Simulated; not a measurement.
This script for the program's Python interface starts 5 runs on FH7NPSi2, SMILES F[SiH](P)N[SiH3]. What input does the engine get in each?

`fh7npsi2.py`:
```python
"""One geometry of FH7NPSi2, method by method."""

from pathlib import Path
import warnings

import dft as az
import numpy as np

BASIS = "cc-pVDZ"

GEOMETRY = """
F    -1.50210    0.17670    1.42800
Si   -1.21810    0.23430   -0.14380
P    -0.66120    2.23920   -0.84620
N     0.04910   -0.88630   -0.50690
Si    1.16220   -0.96610    0.68140
H    -2.41490   -0.17160   -0.89270
H     0.65720    2.29460   -0.18940
H    -0.07540    1.85730   -2.09370
H    -0.46120   -1.79160   -0.51020
H     0.57250   -1.51980    1.95580
H     1.76160    0.37480    0.91950
H     2.20710   -1.89660    0.23210
"""

warnings.simplefilter("ignore", az.DeckWarning)

geometry = az.Crystal.molecule()
for line in GEOMETRY.strip().splitlines():
    symbol, *xyz = line.split()
    geometry = geometry.atom(symbol, [float(v) for v in xyz])

setup = geometry.calculation().basis(gaussian=BASIS)

print("functional    E (Ha)        dipole (D)   HOMO (eV)  LUMO (eV)")
for name in ["cam_b3lyp", "r2scan0", "pbe0", "r2scan", "pbe"]:
    r = setup.functional(name).forces().orbitals().run(threads=1, pin="off", runs_dir="runs").report
    lines = Path(r["orbitals_path"]).read_text().splitlines()
    field_of = lambda key: [line.split("=")[1].strip() for line in lines if line.startswith(key)]
    orbitals = [(27.211386 * float(e), s, float(n)) for e, s, n in zip(field_of("Ene="), field_of("Spin="), field_of("Occup="))]
    homo = max(e for e, _, n in orbitals if n > 0.5)
    lumo = min(e for e, _, n in orbitals if n < 0.5)
    dipole = 4.803205 * np.linalg.norm(r["charge_distribution"]["dipole_moment_e_ang"])
    print(f"{name:10s} {r['free_energy_ev'] / 27.211386246:14.6f} {dipole:9.3f} {homo:11.3f} {lumo:10.3f}")
```

Run 1:
```yaml
crystal:
  periodic: [false, false, false]
  atoms:
    - { symbol: F, position_ang: [-1.5021, 0.1767, 1.428] }
    - { symbol: Si, position_ang: [-1.2181, 0.2343, -0.1438] }
    - { symbol: P, position_ang: [-0.6612, 2.2392, -0.8462] }
    - { symbol: "N", position_ang: [0.0491, -0.8863, -0.5069] }
    - { symbol: Si, position_ang: [1.1622, -0.9661, 0.6814] }
    - { symbol: H, position_ang: [-2.4149, -0.1716, -0.8927] }
    - { symbol: H, position_ang: [0.6572, 2.2946, -0.1894] }
    - { symbol: H, position_ang: [-0.0754, 1.8573, -2.0937] }
    - { symbol: H, position_ang: [-0.4612, -1.7916, -0.5102] }
    - { symbol: H, position_ang: [0.5725, -1.5198, 1.9558] }
    - { symbol: H, position_ang: [1.7616, 0.3748, 0.9195] }
    - { symbol: H, position_ang: [2.2071, -1.8966, 0.2321] }
basis:
  gaussian:
    orbitals: cc-pVDZ
hamiltonian:
  xc: cam_b3lyp
output:
  orbitals: {}
  forces: true
```

Run 2, against run 1:
```diff
-  xc: cam_b3lyp
+  xc: r2scan0
```

Run 3, against run 1:
```diff
-  xc: cam_b3lyp
+  xc: pbe0
```

Run 4, against run 1:
```diff
-  xc: cam_b3lyp
+  xc: r2scan
```

Run 5, against run 1:
```diff
-  xc: cam_b3lyp
+  xc: pbe
```

```console
$ python fh7npsi2.py
functional    E (Ha)        dipole (D)   HOMO (eV)  LUMO (eV)
cam_b3lyp    -1079.168432     1.485      -8.754      1.085
r2scan0      -1079.028550     1.577      -7.699      0.012
pbe0         -1078.671858     1.537      -7.515     -0.114
r2scan       -1079.055248     1.532      -6.613     -0.785
pbe          -1078.566733     1.452      -6.310     -1.000
```

Caveats:
- Total energies depend on the basis set; only differences at equal settings carry meaning.
- The geometry is a force-field or estimated start, not a minimum of this method, and the basis set is short of its limit. A lower total doesn't mark the better method: functionals have no common bound, and MP2 and coupled cluster aren't variational.
- Levels such as HOMO and LUMO are orbital energies: with these approximate functionals they aren't the ionisation energy and electron affinity, and their gap isn't the fundamental gap.
- For Al to Cl the sets with a tight d function, cc-pV(X+d)Z, are usual.
- Run time: 41 s on 1 thread of Arm Neoverse V2, on a shared host, peak memory 0.39 GiB.

(Lines on the test bed's own set-up are left out of the output.)
